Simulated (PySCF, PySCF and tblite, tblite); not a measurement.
# PhCHFCOOEt (C10H11FO2): conformers and averaged spectra

Which conformers does PhCHFCOOEt (C10H11FO2) (`CCOC(=O)[C@H](F)c1ccccc1`) populate, and what do their averaged NMR parameters look like?

Computed with tblite 0.8.0 (tight binding) and PySCF 2.14.0 (DFT, with response routines of our own); each step states its level. Atoms count from 0 throughout.

## Step 1: The molecule as given

24 atoms, charge 0, multiplicity 1; geometry from: MMFF94s geometry.

Bonds of the start (Å): C0–C1 1.52, C0–H13 1.10, C0–H14 1.08, C0–H15 1.11, C10–C11 1.39, C10–H21 1.09, C11–C12 1.39, C11–H22 1.10, C12–H23 1.09, C1–H16 1.09, C1–H17 1.11, C1–O2 1.41, C3–C5 1.52, C3–O4 1.24, C5–C7 1.51, C5–F6 1.38, C5–H18 1.09, C7–C12 1.40, C7–C8 1.41, C8–C9 1.41, C8–H19 1.08, C9–C10 1.39, C9–H20 1.08, O2–C3 1.36.

## Step 2: GFN2-xTB relaxation, conformer 1

The job: settings as JSON, then the geometry in Å.

```
{"job": {"xc": "GFN2-xTB", "basis": "xTB", "kind": "relax"}, "charge": 0, "multiplicity": 1}
C      3.264000     0.218800     1.101000
C      3.280700    -0.401200    -0.289000
O      2.074800    -0.124900    -0.974600
C      1.028600    -0.973000    -0.760300
O      1.085400    -1.960900    -0.005700
C     -0.222000    -0.559000    -1.527600
F      0.075500     0.363400    -2.507900
C     -1.305300    -0.063200    -0.594500
C     -2.028400    -0.971000     0.202000
C     -3.036900    -0.508500     1.064100
C     -3.323800     0.852500     1.127800
C     -2.613400     1.754700     0.344300
C     -1.614200     1.301700    -0.506100
H      3.073300     1.297600     1.028100
H      4.200700     0.069600     1.623800
H      2.445600    -0.200200     1.720600
H      4.100800     0.036700    -0.861800
H      3.471500    -1.489900    -0.226700
H     -0.573600    -1.438900    -2.060900
H     -1.811100    -2.032700     0.173400
H     -3.587800    -1.205000     1.681700
H     -4.100000     1.214200     1.800400
H     -2.827600     2.827900     0.409900
H     -1.068600     2.011200    -1.126300
```

The run is started by

```
> OMP_NUM_THREADS=1 python ens_run.py task.json out
```

One launch serves the whole session.

What it wrote:

```text
step      E/eV     max force
  0   -1085.09105    3.224
  1   -1085.18428    3.386
  2   -1085.24609    0.521
  3   -1085.25798    0.277
  4   -1085.26992    0.181
  5   -1085.27379    0.175
  6   -1085.27745    0.138
  7   -1085.28049    0.144
  8   -1085.28335    0.153
  9   -1085.28549    0.104
 10   -1085.28720    0.084
 11   -1085.28855    0.087
 12   -1085.28971    0.077
 13   -1085.29076    0.072
 14   -1085.29159    0.068
 15   -1085.29215    0.051
 16   -1085.29258    0.040
 17   -1085.29302    0.053
 18   -1085.29350    0.063
 19   -1085.29387    0.049
 20   -1085.29411    0.031
 21   -1085.29411    0.031
 22   -1085.29421    0.028
 23   -1085.29450    0.058
 24   -1085.29458    0.046
 25   -1085.29467    0.039
 26   -1085.29482    0.029
 27   -1085.29491    0.025
 28   -1085.29504    0.024
 29   -1085.29515    0.034
 30   -1085.29528    0.032
 31   -1085.29538    0.025
 32   -1085.29548    0.026
 33   -1085.29557    0.024
 34   -1085.29569    0.032
 35   -1085.29582    0.034
 36   -1085.29597    0.033
 37   -1085.29612    0.031
 38   -1085.29626    0.028
 39   -1085.29643    0.030
 40   -1085.29663    0.034
 41   -1085.29683    0.033
 42   -1085.29700    0.027
 43   -1085.29711    0.027
 44   -1085.29720    0.026
 45   -1085.29729    0.024
 46   -1085.29738    0.024
 47   -1085.29748    0.025
 48   -1085.29757    0.024
 49   -1085.29766    0.027
 50   -1085.29774    0.025
 51   -1085.29784    0.033
 52   -1085.29798    0.038
 53   -1085.29817    0.037
 54   -1085.29842    0.038
 55   -1085.29869    0.036
 56   -1085.29892    0.033
 57   -1085.29910    0.030
 58   -1085.29926    0.030
 59   -1085.29941    0.033
 60   -1085.29960    0.034
 61   -1085.29981    0.033
 62   -1085.30002    0.038
 63   -1085.30022    0.032
 64   -1085.30041    0.034
 65   -1085.30062    0.038
 66   -1085.30086    0.045
 67   -1085.30116    0.051
 68   -1085.30154    0.054
 69   -1085.30199    0.052
 70   -1085.30249    0.061
 71   -1085.30298    0.067
 72   -1085.30348    0.056
 73   -1085.30403    0.060
 74   -1085.30467    0.077
 75   -1085.30537    0.078
 76   -1085.30602    0.069
 77   -1085.30648    0.036
 78   -1085.30670    0.079
 79   -1085.30685    0.044
 80   -1085.30698    0.023
 81   -1085.30711    0.021
 82   -1085.30720    0.022
 83   -1085.30731    0.018
 84   -1085.30737    0.017
 85   -1085.30742    0.017
 86   -1085.30747    0.021
 87   -1085.30752    0.015
 88   -1085.30756    0.012
 89   -1085.30759    0.015
 90   -1085.30763    0.018
 91   -1085.30768    0.015
 92   -1085.30772    0.012
 93   -1085.30776    0.012
 94   -1085.30779    0.012
 95   -1085.30784    0.016
 96   -1085.30790    0.017
 97   -1085.30796    0.019
 98   -1085.30801    0.017
 99   -1085.30807    0.016
100   -1085.30814    0.020
101   -1085.30821    0.020
102   -1085.30826    0.018
103   -1085.30830    0.016
104   -1085.30835    0.020
105   -1085.30842    0.026
106   -1085.30849    0.025
107   -1085.30857    0.019
108   -1085.30866    0.019
109   -1085.30877    0.031
110   -1085.30891    0.034
111   -1085.30905    0.029
112   -1085.30916    0.024
113   -1085.30925    0.020
114   -1085.30931    0.025
115   -1085.30937    0.018
116   -1085.30941    0.013
117   -1085.30945    0.013
118   -1085.30949    0.016
119   -1085.30952    0.013
120   -1085.30955    0.011
121   -1085.30957    0.009
122   -1085.30959    0.013
123   -1085.30962    0.016
124   -1085.30966    0.015
125   -1085.30970    0.015
126   -1085.30976    0.017
127   -1085.30982    0.024
128   -1085.30991    0.024
129   -1085.31001    0.023
130   -1085.31015    0.023
131   -1085.31033    0.032
132   -1085.31054    0.035
133   -1085.31079    0.041
134   -1085.31105    0.039
135   -1085.31130    0.036
136   -1085.31148    0.024
137   -1085.31154    0.039
138   -1085.31164    0.035
139   -1085.31171    0.021
140   -1085.31182    0.015
141   -1085.31191    0.017
142   -1085.31199    0.021
143   -1085.31206    0.019
144   -1085.31212    0.015
145   -1085.31218    0.013
146   -1085.31224    0.017
147   -1085.31227    0.015
148   -1085.31231    0.014
149   -1085.31235    0.013
150   -1085.31238    0.012
151   -1085.31241    0.011
152   -1085.31242    0.012
153   -1085.31243    0.011
154   -1085.31244    0.010
155   -1085.31245    0.007
156   -1085.31246    0.006
157   -1085.31247    0.007
158   -1085.31249    0.007
159   -1085.31250    0.007
160   -1085.31251    0.009
161   -1085.31252    0.008
162   -1085.31255    0.010
163   -1085.31258    0.012
164   -1085.31262    0.014
165   -1085.31267    0.014
166   -1085.31270    0.011
167   -1085.31273    0.012
168   -1085.31276    0.011
169   -1085.31279    0.012
170   -1085.31281    0.011
171   -1085.31282    0.008
172   -1085.31283    0.007
173   -1085.31284    0.006
174   -1085.31285    0.005
175   -1085.31285    0.005
176   -1085.31285    0.004
```

Wall time 2.7 s (1 thread of Arm Neoverse N1, shared host).

The energy fell by 0.222 eV, and the atoms moved 0.40 Å (root mean square).

## Step 3: GFN2-xTB relaxation, conformer 2

The job: settings as JSON, then the geometry in Å.

```
{"job": {"xc": "GFN2-xTB", "basis": "xTB", "kind": "relax"}, "charge": 0, "multiplicity": 1}
C      3.810700    -1.444500     1.150400
C      3.141600    -0.326000     0.343500
O      1.911900    -0.788600    -0.195100
C      0.805800    -0.651900     0.596800
O      0.830400    -0.211500     1.754700
C     -0.459400    -1.156700    -0.100600
F     -0.161500    -1.825400    -1.263800
C     -1.443500    -0.032300    -0.325800
C     -2.177200     0.503800     0.737700
C     -3.094900     1.542400     0.520400
C     -3.280100     2.045300    -0.771500
C     -2.558300     1.513700    -1.835100
C     -1.649700     0.482700    -1.608800
H      3.182700    -1.736600     1.998700
H      4.775400    -1.115800     1.529900
H      3.932800    -2.332600     0.542700
H      3.008700     0.575000     0.963000
H      3.787300    -0.060500    -0.489800
H     -0.908600    -1.907100     0.561300
H     -2.038400     0.135100     1.756100
H     -3.654200     1.967200     1.353300
H     -3.985500     2.857100    -0.938900
H     -2.693300     1.917500    -2.827300
H     -1.094700     0.069300    -2.463500
```

What it wrote:

```text
step      E/eV     max force
  0   -1085.09928    2.978
  1   -1085.19087    2.944
  2   -1085.24210    0.537
  3   -1085.25471    0.270
  4   -1085.26717    0.206
  5   -1085.27065    0.182
  6   -1085.27454    0.116
  7   -1085.27690    0.107
  8   -1085.27892    0.112
  9   -1085.28033    0.083
 10   -1085.28153    0.075
 11   -1085.28252    0.065
 12   -1085.28344    0.060
 13   -1085.28428    0.067
 14   -1085.28499    0.070
 15   -1085.28554    0.051
 16   -1085.28600    0.048
 17   -1085.28651    0.056
 18   -1085.28708    0.066
 19   -1085.28759    0.052
 20   -1085.28797    0.040
 21   -1085.28797    0.040
 22   -1085.28813    0.035
 23   -1085.28850    0.045
 24   -1085.28859    0.039
 25   -1085.28872    0.036
 26   -1085.28885    0.033
 27   -1085.28893    0.026
 28   -1085.28909    0.034
 29   -1085.28924    0.044
 30   -1085.28941    0.037
 31   -1085.28957    0.035
 32   -1085.28972    0.034
 33   -1085.28987    0.040
 34   -1085.29005    0.044
 35   -1085.29028    0.040
 36   -1085.29053    0.047
 37   -1085.29078    0.040
 38   -1085.29102    0.041
 39   -1085.29127    0.038
 40   -1085.29157    0.037
 41   -1085.29188    0.037
 42   -1085.29216    0.036
 43   -1085.29235    0.035
 44   -1085.29248    0.034
 45   -1085.29261    0.028
 46   -1085.29277    0.050
 47   -1085.29297    0.062
 48   -1085.29318    0.053
 49   -1085.29336    0.027
 50   -1085.29350    0.033
 51   -1085.29363    0.037
 52   -1085.29379    0.035
 53   -1085.29400    0.032
 54   -1085.29428    0.038
 55   -1085.29459    0.042
 56   -1085.29487    0.052
 57   -1085.29510    0.044
 58   -1085.29531    0.029
 59   -1085.29555    0.035
 60   -1085.29584    0.048
 61   -1085.29618    0.060
 62   -1085.29648    0.045
 63   -1085.29672    0.037
 64   -1085.29690    0.037
 65   -1085.29707    0.042
 66   -1085.29723    0.047
 67   -1085.29742    0.041
 68   -1085.29766    0.038
 69   -1085.29795    0.045
 70   -1085.29830    0.051
 71   -1085.29870    0.059
 72   -1085.29908    0.054
 73   -1085.29936    0.088
 74   -1085.29968    0.046
 75   -1085.29999    0.037
 76   -1085.30020    0.052
 77   -1085.30044    0.047
 78   -1085.30058    0.025
 79   -1085.30066    0.016
 80   -1085.30072    0.025
 81   -1085.30080    0.034
 82   -1085.30090    0.034
 83   -1085.30099    0.025
 84   -1085.30109    0.027
 85   -1085.30120    0.024
 86   -1085.30133    0.034
 87   -1085.30146    0.030
 88   -1085.30156    0.018
 89   -1085.30163    0.018
 90   -1085.30170    0.021
 91   -1085.30178    0.022
 92   -1085.30185    0.018
 93   -1085.30191    0.017
 94   -1085.30195    0.016
 95   -1085.30200    0.024
 96   -1085.30206    0.020
 97   -1085.30213    0.020
 98   -1085.30224    0.022
 99   -1085.30237    0.029
100   -1085.30252    0.035
101   -1085.30267    0.032
102   -1085.30279    0.024
103   -1085.30287    0.020
104   -1085.30295    0.022
105   -1085.30305    0.031
106   -1085.30316    0.031
107   -1085.30325    0.022
108   -1085.30332    0.017
109   -1085.30335    0.009
110   -1085.30337    0.010
111   -1085.30339    0.008
112   -1085.30340    0.009
113   -1085.30342    0.010
114   -1085.30344    0.010
115   -1085.30346    0.011
116   -1085.30348    0.011
117   -1085.30350    0.010
118   -1085.30353    0.017
119   -1085.30357    0.017
120   -1085.30362    0.019
121   -1085.30367    0.018
122   -1085.30373    0.016
123   -1085.30378    0.019
124   -1085.30385    0.018
125   -1085.30390    0.016
126   -1085.30394    0.016
127   -1085.30398    0.013
128   -1085.30403    0.017
129   -1085.30410    0.023
130   -1085.30418    0.025
131   -1085.30427    0.021
132   -1085.30437    0.021
133   -1085.30449    0.023
134   -1085.30464    0.029
135   -1085.30481    0.028
136   -1085.30493    0.022
137   -1085.30503    0.026
138   -1085.30514    0.024
139   -1085.30526    0.022
140   -1085.30538    0.020
141   -1085.30548    0.025
142   -1085.30556    0.022
143   -1085.30563    0.017
144   -1085.30568    0.014
145   -1085.30571    0.014
146   -1085.30573    0.012
147   -1085.30575    0.011
148   -1085.30578    0.011
149   -1085.30580    0.011
150   -1085.30582    0.011
151   -1085.30585    0.013
152   -1085.30589    0.017
153   -1085.30594    0.019
154   -1085.30601    0.019
155   -1085.30608    0.017
156   -1085.30615    0.014
157   -1085.30620    0.012
158   -1085.30624    0.013
159   -1085.30627    0.011
160   -1085.30630    0.012
161   -1085.30633    0.012
162   -1085.30636    0.010
163   -1085.30638    0.010
164   -1085.30639    0.009
165   -1085.30642    0.010
166   -1085.30644    0.011
167   -1085.30645    0.007
168   -1085.30646    0.008
169   -1085.30647    0.006
170   -1085.30648    0.006
171   -1085.30649    0.005
172   -1085.30650    0.004
173   -1085.30650    0.003
```

It took 2.6 s on 1 thread of Arm Neoverse N1, shared host.

The energy fell by 0.207 eV, and the atoms moved 0.35 Å (root mean square).

## Step 4: GFN2-xTB relaxation, conformer 3

The job: settings as JSON, then the geometry in Å.

```
{"job": {"xc": "GFN2-xTB", "basis": "xTB", "kind": "relax"}, "charge": 0, "multiplicity": 1}
C      4.186000     0.150600     0.689900
C      2.942100    -0.694100     0.923200
O      2.013300    -0.432900    -0.107300
C      0.833800    -1.118800    -0.019800
O      0.585000    -1.936100     0.886300
C     -0.126500    -0.771600    -1.149600
F      0.503500    -0.045900    -2.139100
C     -1.359400    -0.066200    -0.634100
C     -2.351600    -0.783800     0.058700
C     -3.499600    -0.127900     0.535300
C     -3.659300     1.238600     0.313200
C     -2.682400     1.953400    -0.371100
C     -1.543500     1.306900    -0.836000
H      4.621600    -0.074300    -0.288700
H      4.926400    -0.009500     1.467700
H      3.911800     1.217600     0.694500
H      3.223400    -1.755800     0.920700
H      2.505500    -0.450500     1.903900
H     -0.410900    -1.709500    -1.621900
H     -2.239400    -1.845800     0.250700
H     -4.259400    -0.677800     1.076000
H     -4.544400     1.751100     0.685700
H     -2.797600     3.031000    -0.528400
H     -0.790100     1.871200    -1.383500
```

What it wrote:

```text
step      E/eV     max force
  0   -1085.07143    3.306
  1   -1085.17195    3.326
  2   -1085.22985    0.596
  3   -1085.23994    0.269
  4   -1085.24798    0.214
  5   -1085.25115    0.153
  6   -1085.25319    0.095
  7   -1085.25490    0.113
  8   -1085.25664    0.145
  9   -1085.25830    0.108
 10   -1085.25981    0.085
 11   -1085.26105    0.088
 12   -1085.26204    0.078
 13   -1085.26288    0.059
 14   -1085.26360    0.065
 15   -1085.26417    0.061
 16   -1085.26465    0.046
 17   -1085.26515    0.048
 18   -1085.26571    0.062
 19   -1085.26619    0.056
 20   -1085.26649    0.034
 21   -1085.26649    0.034
 22   -1085.26660    0.027
 23   -1085.26689    0.047
 24   -1085.26699    0.037
 25   -1085.26716    0.046
 26   -1085.26734    0.044
 27   -1085.26746    0.026
 28   -1085.26760    0.027
 29   -1085.26773    0.035
 30   -1085.26788    0.042
 31   -1085.26805    0.033
 32   -1085.26823    0.037
 33   -1085.26840    0.032
 34   -1085.26858    0.041
 35   -1085.26877    0.036
 36   -1085.26896    0.035
 37   -1085.26915    0.036
 38   -1085.26936    0.044
 39   -1085.26962    0.056
 40   -1085.26989    0.046
 41   -1085.27013    0.034
 42   -1085.27033    0.033
 43   -1085.27049    0.035
 44   -1085.27064    0.030
 45   -1085.27076    0.025
 46   -1085.27087    0.030
 47   -1085.27098    0.034
 48   -1085.27108    0.032
 49   -1085.27120    0.032
 50   -1085.27132    0.029
 51   -1085.27149    0.044
 52   -1085.27173    0.050
 53   -1085.27204    0.043
 54   -1085.27239    0.037
 55   -1085.27277    0.059
 56   -1085.27322    0.081
 57   -1085.27372    0.079
 58   -1085.27420    0.055
 59   -1085.27460    0.043
 60   -1085.27497    0.047
 61   -1085.27539    0.066
 62   -1085.27589    0.057
 63   -1085.27637    0.044
 64   -1085.27679    0.036
 65   -1085.27716    0.051
 66   -1085.27753    0.059
 67   -1085.27792    0.048
 68   -1085.27825    0.113
 69   -1085.27865    0.045
 70   -1085.27902    0.041
 71   -1085.27949    0.033
 72   -1085.27970    0.041
 73   -1085.28002    0.036
 74   -1085.28023    0.041
 75   -1085.28043    0.029
 76   -1085.28060    0.028
 77   -1085.28071    0.029
 78   -1085.28081    0.021
 79   -1085.28091    0.024
 80   -1085.28103    0.028
 81   -1085.28114    0.034
 82   -1085.28124    0.030
 83   -1085.28134    0.020
 84   -1085.28143    0.022
 85   -1085.28155    0.038
 86   -1085.28171    0.045
 87   -1085.28192    0.060
 88   -1085.28215    0.041
 89   -1085.28233    0.042
 90   -1085.28245    0.020
 91   -1085.28250    0.037
 92   -1085.28253    0.017
 93   -1085.28255    0.013
 94   -1085.28259    0.009
 95   -1085.28261    0.010
 96   -1085.28264    0.015
 97   -1085.28267    0.016
 98   -1085.28271    0.013
 99   -1085.28275    0.012
100   -1085.28278    0.012
101   -1085.28282    0.013
102   -1085.28285    0.014
103   -1085.28290    0.014
104   -1085.28294    0.013
105   -1085.28297    0.012
106   -1085.28299    0.012
107   -1085.28301    0.010
108   -1085.28303    0.010
109   -1085.28305    0.010
110   -1085.28306    0.009
111   -1085.28308    0.008
112   -1085.28309    0.009
113   -1085.28310    0.007
114   -1085.28311    0.007
115   -1085.28311    0.005
116   -1085.28312    0.007
117   -1085.28312    0.008
118   -1085.28313    0.006
119   -1085.28314    0.005
120   -1085.28314    0.005
121   -1085.28315    0.005
122   -1085.28315    0.005
123   -1085.28316    0.006
124   -1085.28316    0.010
125   -1085.28317    0.010
126   -1085.28318    0.009
127   -1085.28319    0.006
128   -1085.28320    0.006
129   -1085.28321    0.006
130   -1085.28321    0.008
131   -1085.28322    0.008
132   -1085.28323    0.007
133   -1085.28324    0.008
134   -1085.28326    0.009
135   -1085.28327    0.008
136   -1085.28328    0.009
137   -1085.28330    0.010
138   -1085.28332    0.013
139   -1085.28335    0.014
140   -1085.28338    0.011
141   -1085.28340    0.008
142   -1085.28341    0.007
143   -1085.28343    0.005
144   -1085.28344    0.007
145   -1085.28345    0.007
146   -1085.28346    0.006
147   -1085.28347    0.007
148   -1085.28348    0.007
149   -1085.28350    0.007
150   -1085.28351    0.007
151   -1085.28352    0.006
152   -1085.28353    0.005
153   -1085.28353    0.006
154   -1085.28354    0.006
155   -1085.28354    0.004
```

Wall time 2.4 s (1 thread of Arm Neoverse N1, shared host).

The energy fell by 0.212 eV, and the atoms moved 0.29 Å (root mean square).

## Step 5: GFN2-xTB relaxation, conformer 4

The job: settings as JSON, then the geometry in Å.

```
{"job": {"xc": "GFN2-xTB", "basis": "xTB", "kind": "relax"}, "charge": 0, "multiplicity": 1}
C      2.945000     0.460500     1.123800
C      2.880000    -0.784600     0.260200
O      1.548800    -1.035800    -0.163800
C      1.157500    -0.377800    -1.320900
O      1.891300     0.334900    -1.969600
C     -0.305900    -0.695200    -1.640600
F     -0.588600    -0.387800    -2.949300
C     -1.239600     0.013900    -0.680500
C     -1.611900    -0.585700     0.533500
C     -2.474500     0.084700     1.416100
C     -2.961400     1.348200     1.084500
C     -2.597500     1.945800    -0.116400
C     -1.745600     1.284900    -0.989000
H      2.641800     1.344200     0.546100
H      3.942000     0.634700     1.516100
H      2.238200     0.384000     1.978800
H      3.576900    -0.723600    -0.575100
H      3.186400    -1.660500     0.867900
H     -0.439000    -1.776400    -1.558800
H     -1.236500    -1.564800     0.812900
H     -2.757700    -0.372400     2.356900
H     -3.624300     1.872200     1.772700
H     -2.967700     2.943000    -0.359800
H     -1.469200     1.755200    -1.938000
```

What it wrote:

```text
step      E/eV     max force
  0   -1085.11345    1.812
  1   -1085.19934    1.503
  2   -1085.21894    0.997
  3   -1085.23558    0.310
  4   -1085.24744    0.243
  5   -1085.25389    0.279
  6   -1085.25792    0.146
  7   -1085.26095    0.116
  8   -1085.26293    0.130
  9   -1085.26424    0.094
 10   -1085.26526    0.072
 11   -1085.26624    0.075
 12   -1085.26721    0.078
 13   -1085.26820    0.069
 14   -1085.26913    0.080
 15   -1085.26990    0.061
 16   -1085.27049    0.061
 17   -1085.27105    0.063
 18   -1085.27162    0.068
 19   -1085.27216    0.059
 20   -1085.27255    0.040
 21   -1085.27286    0.035
 22   -1085.27286    0.035
 23   -1085.27301    0.031
 24   -1085.27339    0.064
 25   -1085.27349    0.060
 26   -1085.27363    0.048
 27   -1085.27395    0.031
 28   -1085.27406    0.040
 29   -1085.27440    0.050
 30   -1085.27459    0.040
 31   -1085.27474    0.031
 32   -1085.27491    0.035
 33   -1085.27512    0.044
 34   -1085.27535    0.044
 35   -1085.27560    0.036
 36   -1085.27591    0.042
 37   -1085.27629    0.041
 38   -1085.27669    0.048
 39   -1085.27702    0.053
 40   -1085.27732    0.044
 41   -1085.27763    0.040
 42   -1085.27799    0.042
 43   -1085.27829    0.041
 44   -1085.27846    0.026
 45   -1085.27854    0.016
 46   -1085.27860    0.016
 47   -1085.27867    0.023
 48   -1085.27876    0.027
 49   -1085.27885    0.024
 50   -1085.27893    0.025
 51   -1085.27901    0.022
 52   -1085.27909    0.018
 53   -1085.27917    0.028
 54   -1085.27925    0.030
 55   -1085.27934    0.021
 56   -1085.27942    0.022
 57   -1085.27951    0.025
 58   -1085.27959    0.023
 59   -1085.27969    0.021
 60   -1085.27978    0.023
 61   -1085.27987    0.024
 62   -1085.27994    0.024
 63   -1085.28003    0.022
 64   -1085.28012    0.021
 65   -1085.28021    0.023
 66   -1085.28031    0.022
 67   -1085.28042    0.028
 68   -1085.28055    0.034
 69   -1085.28071    0.036
 70   -1085.28089    0.033
 71   -1085.28110    0.031
 72   -1085.28131    0.041
 73   -1085.28150    0.040
 74   -1085.28166    0.029
 75   -1085.28180    0.025
 76   -1085.28191    0.024
 77   -1085.28201    0.017
 78   -1085.28207    0.016
 79   -1085.28213    0.021
 80   -1085.28219    0.024
 81   -1085.28227    0.023
 82   -1085.28235    0.022
 83   -1085.28242    0.018
 84   -1085.28248    0.018
 85   -1085.28257    0.022
 86   -1085.28267    0.024
 87   -1085.28276    0.025
 88   -1085.28283    0.022
 89   -1085.28291    0.023
 90   -1085.28301    0.027
 91   -1085.28310    0.022
 92   -1085.28316    0.018
 93   -1085.28321    0.016
 94   -1085.28328    0.023
 95   -1085.28336    0.024
 96   -1085.28345    0.025
 97   -1085.28354    0.025
 98   -1085.28363    0.022
 99   -1085.28373    0.026
100   -1085.28381    0.025
101   -1085.28387    0.018
102   -1085.28392    0.015
103   -1085.28398    0.022
104   -1085.28405    0.023
105   -1085.28412    0.016
106   -1085.28418    0.016
107   -1085.28423    0.018
108   -1085.28429    0.017
109   -1085.28434    0.013
110   -1085.28437    0.011
111   -1085.28439    0.009
112   -1085.28440    0.010
113   -1085.28442    0.009
114   -1085.28443    0.007
115   -1085.28444    0.005
116   -1085.28444    0.005
117   -1085.28445    0.005
118   -1085.28445    0.006
119   -1085.28446    0.005
120   -1085.28446    0.003
```

Run time: 1.9 s. Hardware: 1 thread of Arm Neoverse N1, shared host.

The energy fell by 0.171 eV, and the atoms moved 0.20 Å (root mean square).

(Part 1 of 4 ends here.)
